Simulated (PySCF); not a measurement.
# From one method to the next for RbIn

Aim: see what other levels and later steps give for RbIn.

Method: each script names its method and basis; program: PySCF 2.14.0.

1 further run of the same task is left out (for a known fault of the program).

### 1 The system as given

RbIn: 2 atoms, charge 0, spin multiplicity 1.

Bond lengths: Rb1–In2 3.450 Å.

### 2 The run that the others are compared with

File input.py:

```python
from pyscf import gto, scf, mp

mol = gto.M(
    atom='Rb 0 0 0; In 0 0 3.45',
    basis='def2-svpd',
    ecp={'Rb': 'def2-svpd', 'In': 'def2-svpd'},
    charge=0,
    spin=0,
    verbose=4,
)
mf = scf.UHF(mol)
mf.kernel()
mp.MP2(mf, frozen=4).kernel()
mf.dip_moment()
print('orbital energies (hartree):', [e[max(0, n-3):n+3].round(4) for e, n in zip(mf.mo_energy, mol.nelec)])
```

Started as:

```bash
$ OMP_NUM_THREADS=1 python input.py
```

Standard output:

```text
PySCF version 2.14.0

[INPUT] verbose = 4
[INPUT] num. atoms = 2
[INPUT] num. electrons = 30
[INPUT] charge = 0
[INPUT] spin (= nelec alpha-beta = 2S) = 0
[INPUT] symmetry False subgroup None
[INPUT] Mole.unit = angstrom
[INPUT] Symbol           X                Y                Z      unit          X                Y                Z       unit  Magmom
[INPUT]  1 Rb     0.000000000000   0.000000000000   0.000000000000 AA    0.000000000000   0.000000000000   0.000000000000 Bohr   0.0
[INPUT]  2 In     0.000000000000   0.000000000000   3.450000000000 AA    0.000000000000   0.000000000000   6.519555129749 Bohr   0.0

nuclear repulsion = 28.989708076487
number of shells = 23
number of NR pGTOs = 105
number of NR cGTOs = 59
basis = def2-svpd
ecp = {'Rb': 'def2-svpd', 'In': 'def2-svpd'}

******** <class 'pyscf.scf.uhf.UHF'> ********
method = UHF
initial guess = minao
damping factor = 0
level_shift factor = 0
DIIS = <class 'pyscf.scf.diis.CDIIS'>
diis_start_cycle = 1
diis_space = 8
diis_damp = 0
SCF conv_tol = 1e-09
SCF conv_tol_grad = None
SCF max_cycles = 50
direct_scf = True
direct_scf_tol = 1e-13
number electrons alpha = 15  beta = 15
Set gradient conv threshold to 3.16228e-05
init E= -188.552441950681
[... the frontier-level lines of each cycle are left out ...]
cycle= 1 E= -212.522431118342  delta_E=  -24  |g|= 0.901  |ddm|= 8.53
cycle= 2 E= -212.780333704388  delta_E= -0.258  |g|= 0.48  |ddm|= 3.05
cycle= 3 E= -212.97430688108  delta_E= -0.194  |g|= 0.0957  |ddm|= 1.29
cycle= 4 E= -212.986598912943  delta_E= -0.0123  |g|= 0.0172  |ddm|= 0.407
cycle= 5 E= -212.987644486318  delta_E= -0.00105  |g|= 0.00551  |ddm|= 0.172
cycle= 6 E= -212.987807662681  delta_E= -0.000163  |g|= 0.00153  |ddm|= 0.0728
cycle= 7 E= -212.987819196401  delta_E= -1.15e-05  |g|= 0.000439  |ddm|= 0.0158
cycle= 8 E= -212.987820264429  delta_E= -1.07e-06  |g|= 0.000112  |ddm|= 0.00448
cycle= 9 E= -212.987820364617  delta_E= -1e-07  |g|= 4.17e-05  |ddm|= 0.00185
cycle= 10 E= -212.987820383528  delta_E= -1.89e-08  |g|= 2.1e-05  |ddm|= 0.00092
cycle= 11 E= -212.987820388398  delta_E= -4.87e-09  |g|= 2e-05  |ddm|= 0.000266
cycle= 12 E= -212.987820388341  delta_E= 5.72e-11  |g|= 2.01e-05  |ddm|= 1.52e-05
Extra cycle  E= -212.987820392441  delta_E= -4.1e-09  |g|= 2.33e-05  |ddm|= 0.000164
converged SCF energy = -212.987820392441  <S^2> = 7.7689105e-07  2S+1 = 1.0000016

******** <class 'pyscf.mp.ump2.UMP2'> ********
nocc = (np.int64(11), np.int64(11)), nmo = (55, 55)
frozen orbitals 4
E(UMP2) = -213.118175455043  E_corr = -0.130355062602565
E(SCS-UMP2) = -213.115699537497  E_corr = -0.127879145056556
E_corr(same-spin) = -0.0329387654613725
E_corr(oppo-spin) = -0.0974162971411929
Dipole moment(X, Y, Z, Debye):  0.00000, -0.00000, -5.74616
orbital energies (hartree): [array([-0.7957, -0.3801, -0.1398,  0.0044,  0.0058,  0.0058]), array([-0.7957, -0.3801, -0.1399,  0.0044,  0.0058,  0.0058])]
```

Run time: 0.97 s. Hardware: 1 thread of Intel Xeon 6975P-C, shared host; peak memory 0.13 GiB.

It gives: E(SCF) = -212.987820 Eh, 12 cycles, E(MP2) − E(SCF) = -0.13036 Eh, μ = 5.75 D (of the SCF density).

The bond length is a typed value, not an optimised one.

### 3 CASCI (ROHF)

Variant 1 changes step after the SCF: mp2 → casci; SCF type: UHF → ROHF; active space: none → 2 electrons in 2 orbitals.

File input.py:

```python
from pyscf import gto, scf, mcscf

mol = gto.M(
    atom='Rb 0 0 0; In 0 0 3.45',
    basis='def2-svpd',
    ecp={'Rb': 'def2-svpd', 'In': 'def2-svpd'},
    charge=0,
    spin=0,
    verbose=4,
)
mf = scf.ROHF(mol)
mf.kernel()
mc = mcscf.CASCI(mf, 2, 2)
mc.kernel()
mc.analyze()
mf.dip_moment()
print('orbital energies (hartree):', mf.mo_energy[..., max(0, mol.nelec[1]-3):mol.nelec[0]+3].round(4))
```

Started as:

```bash
$ OMP_NUM_THREADS=1 python input.py
```

Standard output:

```text
[... 20 set-up lines left out, the same as in an earlier log ...]
******** <class 'pyscf.scf.rohf.ROHF'> ********
method = ROHF
[... 12 set-up lines left out, the same as in an earlier log ...]
num. doubly occ = 15  num. singly occ = 0
[... 1 set-up line left out, the same as in an earlier log ...]
init E= -188.474273691424
  HOMO = -0.55162817413189  LUMO = -0.529691384368404  gap/eV = 0.59693
cycle= 1 E= -212.517702579954  delta_E=  -24  |g|= 1.28  |ddm|= 8.54
  HOMO = -0.0295940390105853  LUMO = 0.00385176624293415  gap/eV = 0.91011
cycle= 2 E= -212.777022958894  delta_E= -0.259  |g|= 0.683  |ddm|= 3.07
  HOMO = -0.135151463996817  LUMO = -0.036106886579914  gap/eV = 2.69514
cycle= 3 E= -212.974011994142  delta_E= -0.197  |g|= 0.137  |ddm|= 1.31
  HOMO = -0.130380188242866  LUMO = -0.00253637195886824  gap/eV = 3.47881
cycle= 4 E= -212.986583705765  delta_E= -0.0126  |g|= 0.0245  |ddm|= 0.411
  HOMO = -0.140191395143186  LUMO = 0.0038829626477777  gap/eV = 3.92046
cycle= 5 E= -212.987641749861  delta_E= -0.00106  |g|= 0.00782  |ddm|= 0.174
  HOMO = -0.140388043496503  LUMO = 0.00429670085098793  gap/eV = 3.93707
cycle= 6 E= -212.98780722391  delta_E= -0.000165  |g|= 0.00218  |ddm|= 0.0732
  HOMO = -0.139987875526135  LUMO = 0.00436264923152091  gap/eV = 3.92798
cycle= 7 E= -212.987819158544  delta_E= -1.19e-05  |g|= 0.000618  |ddm|= 0.0161
  HOMO = -0.139852497281818  LUMO = 0.00440105390343062  gap/eV = 3.92534
cycle= 8 E= -212.987820254832  delta_E= -1.1e-06  |g|= 0.000163  |ddm|= 0.00454
  HOMO = -0.139851528084197  LUMO = 0.00439390497717282  gap/eV = 3.92512
cycle= 9 E= -212.987820360272  delta_E= -1.05e-07  |g|= 5.82e-05  |ddm|= 0.00191
  HOMO = -0.139858528538257  LUMO = 0.00439670019886114  gap/eV = 3.92538
cycle= 10 E= -212.987820377989  delta_E= -1.77e-08  |g|= 2.12e-05  |ddm|= 0.000953
  HOMO = -0.139860535892472  LUMO = 0.00439780841391095  gap/eV = 3.92547
cycle= 11 E= -212.987820379278  delta_E= -1.29e-09  |g|= 5.5e-06  |ddm|= 0.000229
  HOMO = -0.13986195337485  LUMO = 0.00439871480137666  gap/eV = 3.92553
cycle= 12 E= -212.987820379345  delta_E= -6.73e-11  |g|= 8.43e-07  |ddm|= 4.83e-05
  HOMO = -0.139862074382252  LUMO = 0.00439878173108316  gap/eV = 3.92554
Extra cycle  E= -212.987820379346  delta_E= -7.11e-13  |g|= 3.54e-07  |ddm|= 6.93e-06
converged SCF energy = -212.987820379346

******** <class 'pyscf.mcscf.casci.CASCI'> ********
CAS (1e+1e, 2o), ncore = 14, nvir = 43
natorb = False
canonicalization = True
sorting_mo_energy = False
******** <class 'pyscf.fci.direct_spin1.FCISolver'> ********
max. cycles = 200
conv_tol = 1e-08
davidson only = False
linear dependence = 1e-12
level shift = 0.001
max iter space = 12
nroots = 1
pspace_size = 400
spin = None
Density matrix diagonal elements [1.97858637 0.02141363]
CASCI converged
CASCI E = -212.989487498055  E(CI) = -0.481125758164325  S^2 = 0.0000000
Natural occ [1.98184474 0.01815526]
Natural orbital (expansion on meta-Lowdin AOs) in CAS space
               #1        #2
0 Rb 4s         -0.00295  -0.00219
0 Rb 5s          0.68284  -0.48642
0 Rb 6s         -0.07463  -0.33593
0 Rb 7s         -0.03717  -0.26898
0 Rb 8s          0.08705   0.13939
0 Rb 4px        -0.04733  -0.08155
0 Rb 4py         0.00000  -0.00000
0 Rb 4pz         0.00000  -0.00000
0 Rb 5px         0.03799   0.14620
0 Rb 5py         0.00000  -0.00000
0 Rb 5pz         0.00000   0.00000
0 Rb 6px         0.07838  -0.19873
0 Rb 6py         0.00000  -0.00000
0 Rb 6pz         0.00000  -0.00000
0 Rb 7px        -0.08672  -0.56083
0 Rb 7py         0.00000  -0.00000
0 Rb 7pz         0.00000   0.00000
0 Rb 4dxy        0.00000  -0.00000
0 Rb 4dyz        0.06348   0.03006
0 Rb 4dz^2       0.00000   0.00000
0 Rb 4dxz       -0.00000   0.00000
0 Rb 4dx2-y2    -0.00000   0.00000
0 Rb 5dxy       -0.00000   0.00000
0 Rb 5dyz        0.08109   0.05330
0 Rb 5dz^2      -0.00000  -0.00000
0 Rb 5dxz       -0.00000   0.00000
0 Rb 5dx2-y2    -0.00000   0.00000
1 In 4s          0.00295   0.00014
1 In 5s         -0.19940   0.08339
1 In 6s         -0.11808   0.00583
1 In 7s         -0.14185   0.01358
1 In 8s          0.08312  -0.02733
1 In 4px         0.02433  -0.00841
1 In 4py         0.00000  -0.00000
1 In 4pz         0.00000  -0.00000
1 In 5px         0.13664   0.06941
1 In 5py        -0.00000   0.00000
1 In 5pz        -0.00000  -0.00000
1 In 6px         0.08374   0.05611
1 In 6py        -0.00000   0.00000
1 In 6pz        -0.00000  -0.00000
1 In 7px         0.61947   0.39378
1 In 7py        -0.00000  -0.00000
1 In 7pz         0.00000   0.00000
1 In 4dxy        0.00000   0.00000
1 In 4dyz        0.01875   0.00827
1 In 4dz^2       0.00000  -0.00000
1 In 4dxz       -0.00000   0.00000
1 In 4dx2-y2    -0.00000   0.00000
1 In 5dxy       -0.00000   0.00000
1 In 5dyz        0.00180  -0.03671
1 In 5dz^2      -0.00000   0.00000
1 In 5dxz       -0.00000   0.00000
1 In 5dx2-y2    -0.00000   0.00000
1 In 6dxy        0.00000  -0.00000
1 In 6dyz       -0.01071   0.02304
1 In 6dz^2      -0.00000   0.00000
1 In 6dxz        0.00000  -0.00000
1 In 6dx2-y2     0.00000  -0.00000
<mo_coeff-mcscf|mo_coeff-hf>  1      1        0.99999997
<mo_coeff-mcscf|mo_coeff-hf>  2      2        0.74163913
<mo_coeff-mcscf|mo_coeff-hf>  2      3        0.67079907
<mo_coeff-mcscf|mo_coeff-hf>  3      2       -0.67079907
<mo_coeff-mcscf|mo_coeff-hf>  3      3        0.74163913
<mo_coeff-mcscf|mo_coeff-hf>  4      4        0.99999997
<mo_coeff-mcscf|mo_coeff-hf>  5      5        0.99999646
<mo_coeff-mcscf|mo_coeff-hf>  6      6        0.97512251
<mo_coeff-mcscf|mo_coeff-hf>  7      7        0.97512251
<mo_coeff-mcscf|mo_coeff-hf>  8      9        0.94877689
<mo_coeff-mcscf|mo_coeff-hf>  9      8        0.94877689
<mo_coeff-mcscf|mo_coeff-hf>  10     10       0.99999820
<mo_coeff-mcscf|mo_coeff-hf>  11     11       0.84800196
<mo_coeff-mcscf|mo_coeff-hf>  11     12       0.52999286
<mo_coeff-mcscf|mo_coeff-hf>  12     11      -0.52999286
<mo_coeff-mcscf|mo_coeff-hf>  12     12       0.84800196
<mo_coeff-mcscf|mo_coeff-hf>  13     13       0.99999353
<mo_coeff-mcscf|mo_coeff-hf>  14     14       0.99999882
<mo_coeff-mcscf|mo_coeff-hf>  15     15       1.00000000
<mo_coeff-mcscf|mo_coeff-hf>  16     16       1.00000000
<mo_coeff-mcscf|mo_coeff-hf>  17     18       0.97156799
<mo_coeff-mcscf|mo_coeff-hf>  18     17       0.97156799
<mo_coeff-mcscf|mo_coeff-hf>  19     19       0.99969008
<mo_coeff-mcscf|mo_coeff-hf>  20     20       0.98076417
<mo_coeff-mcscf|mo_coeff-hf>  21     21       0.98076417
<mo_coeff-mcscf|mo_coeff-hf>  22     23       0.99068870
<mo_coeff-mcscf|mo_coeff-hf>  23     22       0.99068870
<mo_coeff-mcscf|mo_coeff-hf>  24     24       0.99929030
<mo_coeff-mcscf|mo_coeff-hf>  25     26       0.91832157
<mo_coeff-mcscf|mo_coeff-hf>  26     25       0.91832157
<mo_coeff-mcscf|mo_coeff-hf>  27     27       0.99848490
<mo_coeff-mcscf|mo_coeff-hf>  28     28       0.99639149
<mo_coeff-mcscf|mo_coeff-hf>  29     29       0.84961015
<mo_coeff-mcscf|mo_coeff-hf>  29     30      -0.52405186
<mo_coeff-mcscf|mo_coeff-hf>  30     29       0.52405186
<mo_coeff-mcscf|mo_coeff-hf>  30     30       0.84961015
<mo_coeff-mcscf|mo_coeff-hf>  31     31       0.99744661
<mo_coeff-mcscf|mo_coeff-hf>  32     32       0.96483785
<mo_coeff-mcscf|mo_coeff-hf>  33     33       0.96483785
<mo_coeff-mcscf|mo_coeff-hf>  34     34       0.93213506
<mo_coeff-mcscf|mo_coeff-hf>  35     35       0.93213506
<mo_coeff-mcscf|mo_coeff-hf>  36     36       0.99936358
<mo_coeff-mcscf|mo_coeff-hf>  37     37       0.99951453
<mo_coeff-mcscf|mo_coeff-hf>  38     39       0.99379183
<mo_coeff-mcscf|mo_coeff-hf>  39     38       0.99379183
<mo_coeff-mcscf|mo_coeff-hf>  40     40       0.57051280
<mo_coeff-mcscf|mo_coeff-hf>  40     41       0.82128727
<mo_coeff-mcscf|mo_coeff-hf>  41     40       0.82128727
<mo_coeff-mcscf|mo_coeff-hf>  41     41      -0.57051280
<mo_coeff-mcscf|mo_coeff-hf>  42     42       0.75022820
<mo_coeff-mcscf|mo_coeff-hf>  42     43      -0.66009292
<mo_coeff-mcscf|mo_coeff-hf>  43     42       0.66009292
<mo_coeff-mcscf|mo_coeff-hf>  43     43       0.75022820
<mo_coeff-mcscf|mo_coeff-hf>  44     44       0.99972487
<mo_coeff-mcscf|mo_coeff-hf>  45     45       0.99849632
<mo_coeff-mcscf|mo_coeff-hf>  46     47       0.92647638
<mo_coeff-mcscf|mo_coeff-hf>  47     46       0.92647638
<mo_coeff-mcscf|mo_coeff-hf>  48     48       0.99893002
<mo_coeff-mcscf|mo_coeff-hf>  49     49       0.99181516
<mo_coeff-mcscf|mo_coeff-hf>  50     50       0.99181516
<mo_coeff-mcscf|mo_coeff-hf>  51     52       0.97493946
<mo_coeff-mcscf|mo_coeff-hf>  52     51       0.97493946
<mo_coeff-mcscf|mo_coeff-hf>  53     53       0.99950671
<mo_coeff-mcscf|mo_coeff-hf>  54     54       0.99958163
<mo_coeff-mcscf|mo_coeff-hf>  55     55       0.93049161
<mo_coeff-mcscf|mo_coeff-hf>  56     56       0.93049161
<mo_coeff-mcscf|mo_coeff-hf>  57     57       1.00000000
<mo_coeff-mcscf|mo_coeff-hf>  58     58       1.00000000
<mo_coeff-mcscf|mo_coeff-hf>  59     59       1.00000000
** Largest CI components **
  [alpha occ-orbitals] [beta occ-orbitals]            CI coefficient
  [0]                  [0]                             0.993640982092
 ** Mulliken pop on meta-lowdin orthogonal AOs  **
 ** Mulliken pop  **
pop of  0 Rb 4s           1.87528
pop of  0 Rb 5s           1.04446
pop of  0 Rb 6s           0.01639
pop of  0 Rb 7s           0.04874
pop of  0 Rb 8s           0.09212
pop of  0 Rb 4px          1.89892
pop of  0 Rb 4py          1.43800
pop of  0 Rb 4pz          1.43800
pop of  0 Rb 5px          0.04068
pop of  0 Rb 5py          0.20237
pop of  0 Rb 5pz          0.20237
pop of  0 Rb 6px          0.04569
pop of  0 Rb 6py          0.02667
pop of  0 Rb 6pz          0.02667
pop of  0 Rb 7px          0.03483
pop of  0 Rb 7py          0.33046
pop of  0 Rb 7pz          0.33046
pop of  0 Rb 4dxy         0.00055
pop of  0 Rb 4dyz         0.01208
pop of  0 Rb 4dz^2        0.00055
pop of  0 Rb 4dxz         0.00012
pop of  0 Rb 4dx2-y2      0.00000
pop of  0 Rb 5dxy         0.00010
pop of  0 Rb 5dyz         0.01836
pop of  0 Rb 5dz^2        0.00010
pop of  0 Rb 5dxz         0.00016
pop of  0 Rb 5dx2-y2      0.00000
pop of  1 In 4s           1.81789
pop of  1 In 5s           1.94142
pop of  1 In 6s           0.07468
pop of  1 In 7s           0.13634
pop of  1 In 8s           0.07349
pop of  1 In 4px          0.01872
pop of  1 In 4py          0.35040
pop of  1 In 4pz          0.35040
pop of  1 In 5px          1.85723
pop of  1 In 5py          1.64951
pop of  1 In 5pz          1.64951
pop of  1 In 6px          0.10902
pop of  1 In 6py          0.00099
pop of  1 In 6pz          0.00099
pop of  1 In 7px          0.84272
pop of  1 In 7py          0.00150
pop of  1 In 7pz          0.00150
pop of  1 In 4dxy         1.72023
pop of  1 In 4dyz         1.72148
pop of  1 In 4dz^2        1.72023
pop of  1 In 4dxz         1.72275
pop of  1 In 4dx2-y2      1.99924
pop of  1 In 5dxy         0.07487
pop of  1 In 5dyz         0.06943
pop of  1 In 5dz^2        0.07487
pop of  1 In 5dxz         0.08181
pop of  1 In 5dx2-y2      0.00072
pop of  1 In 6dxy         0.20432
pop of  1 In 6dyz         0.21003
pop of  1 In 6dz^2        0.20432
pop of  1 In 6dxz         0.19516
pop of  1 In 6dx2-y2      0.00003
 ** Mulliken atomic charges  **
charge of    0Rb =     -0.12415
charge of    1In =      0.12415
Mulliken spin population analysis on meta-Lowdin AOs:
 ** Mulliken pop on meta-lowdin orthogonal AOs  **
 ** Mulliken pop  **
pop of  0 Rb 4s           0.00000
pop of  0 Rb 5s          -0.00000
pop of  0 Rb 6s           0.00000
pop of  0 Rb 7s           0.00000
pop of  0 Rb 8s           0.00000
pop of  0 Rb 4px         -0.00000
pop of  0 Rb 4py         -0.00000
pop of  0 Rb 4pz          0.00000
pop of  0 Rb 5px          0.00000
pop of  0 Rb 5py         -0.00000
pop of  0 Rb 5pz          0.00000
pop of  0 Rb 6px         -0.00000
pop of  0 Rb 6py          0.00000
pop of  0 Rb 6pz         -0.00000
pop of  0 Rb 7px          0.00000
pop of  0 Rb 7py         -0.00000
pop of  0 Rb 7pz          0.00000
pop of  0 Rb 4dxy        -0.00000
pop of  0 Rb 4dyz         0.00000
pop of  0 Rb 4dz^2        0.00000
pop of  0 Rb 4dxz         0.00000
pop of  0 Rb 4dx2-y2      0.00000
pop of  0 Rb 5dxy        -0.00000
pop of  0 Rb 5dyz         0.00000
pop of  0 Rb 5dz^2        0.00000
pop of  0 Rb 5dxz         0.00000
pop of  0 Rb 5dx2-y2      0.00000
pop of  1 In 4s          -0.00000
pop of  1 In 5s           0.00000
pop of  1 In 6s          -0.00000
pop of  1 In 7s          -0.00000
pop of  1 In 8s          -0.00000
pop of  1 In 4px         -0.00000
pop of  1 In 4py          0.00000
pop of  1 In 4pz         -0.00000
pop of  1 In 5px         -0.00000
pop of  1 In 5py         -0.00000
pop of  1 In 5pz          0.00000
pop of  1 In 6px         -0.00000
pop of  1 In 6py         -0.00000
pop of  1 In 6pz          0.00000
pop of  1 In 7px          0.00000
pop of  1 In 7py         -0.00000
pop of  1 In 7pz          0.00000
pop of  1 In 4dxy         0.00000
pop of  1 In 4dyz         0.00000
pop of  1 In 4dz^2        0.00000
pop of  1 In 4dxz         0.00000
pop of  1 In 4dx2-y2      0.00000
pop of  1 In 5dxy        -0.00000
pop of  1 In 5dyz        -0.00000
pop of  1 In 5dz^2        0.00000
pop of  1 In 5dxz         0.00000
pop of  1 In 5dx2-y2      0.00000
pop of  1 In 6dxy        -0.00000
pop of  1 In 6dyz        -0.00000
pop of  1 In 6dz^2       -0.00000
pop of  1 In 6dxz         0.00000
pop of  1 In 6dx2-y2      0.00000
 ** Mulliken atomic charges  **
charge of    0Rb =      9.00000
charge of    1In =     21.00000
spop of 0 Rb 4s         0.00000
spop of 0 Rb 5s        -0.00000
spop of 0 Rb 6s         0.00000
spop of 0 Rb 7s         0.00000
spop of 0 Rb 8s         0.00000
spop of 0 Rb 4px       -0.00000
spop of 0 Rb 4py       -0.00000
spop of 0 Rb 4pz        0.00000
spop of 0 Rb 5px        0.00000
spop of 0 Rb 5py       -0.00000
spop of 0 Rb 5pz        0.00000
spop of 0 Rb 6px       -0.00000
spop of 0 Rb 6py        0.00000
spop of 0 Rb 6pz       -0.00000
spop of 0 Rb 7px        0.00000
spop of 0 Rb 7py       -0.00000
spop of 0 Rb 7pz        0.00000
spop of 0 Rb 4dxy      -0.00000
spop of 0 Rb 4dyz       0.00000
spop of 0 Rb 4dz^2      0.00000
spop of 0 Rb 4dxz       0.00000
spop of 0 Rb 4dx2-y2    0.00000
spop of 0 Rb 5dxy      -0.00000
spop of 0 Rb 5dyz       0.00000
spop of 0 Rb 5dz^2      0.00000
spop of 0 Rb 5dxz       0.00000
spop of 0 Rb 5dx2-y2    0.00000
spop of 1 In 4s        -0.00000
spop of 1 In 5s         0.00000
spop of 1 In 6s        -0.00000
spop of 1 In 7s        -0.00000
spop of 1 In 8s        -0.00000
spop of 1 In 4px       -0.00000
spop of 1 In 4py        0.00000
spop of 1 In 4pz       -0.00000
spop of 1 In 5px       -0.00000
spop of 1 In 5py       -0.00000
spop of 1 In 5pz        0.00000
spop of 1 In 6px       -0.00000
spop of 1 In 6py       -0.00000
spop of 1 In 6pz        0.00000
spop of 1 In 7px        0.00000
spop of 1 In 7py       -0.00000
spop of 1 In 7pz        0.00000
spop of 1 In 4dxy       0.00000
spop of 1 In 4dyz       0.00000
spop of 1 In 4dz^2      0.00000
spop of 1 In 4dxz       0.00000
spop of 1 In 4dx2-y2    0.00000
spop of 1 In 5dxy      -0.00000
spop of 1 In 5dyz      -0.00000
spop of 1 In 5dz^2      0.00000
spop of 1 In 5dxz       0.00000
spop of 1 In 5dx2-y2    0.00000
spop of 1 In 6dxy      -0.00000
spop of 1 In 6dyz      -0.00000
spop of 1 In 6dz^2     -0.00000
spop of 1 In 6dxz       0.00000
spop of 1 In 6dx2-y2    0.00000
Mulliken atomic spins:
spin of  0Rb =      0.00000
spin of  1In =      0.00000
Dipole moment(X, Y, Z, Debye):  0.00000, -0.00000, -5.74584
orbital energies (hartree): [-0.7957 -0.3801 -0.1399  0.0044  0.0058  0.0058]
```

Wall time 0.98 s (1 thread of Intel Xeon 6975P-C, shared host).

Outcome: E(SCF) = -212.987820 Eh (no change), 12 cycles, E(CAS) − E(SCF) = -0.00167 Eh, μ = 5.75 D (of the SCF density).

Natural occupations of the active orbitals: 1.98, 0.02. All lie within 0.1 of a whole number.

(Part 1 of 2 ends here.)
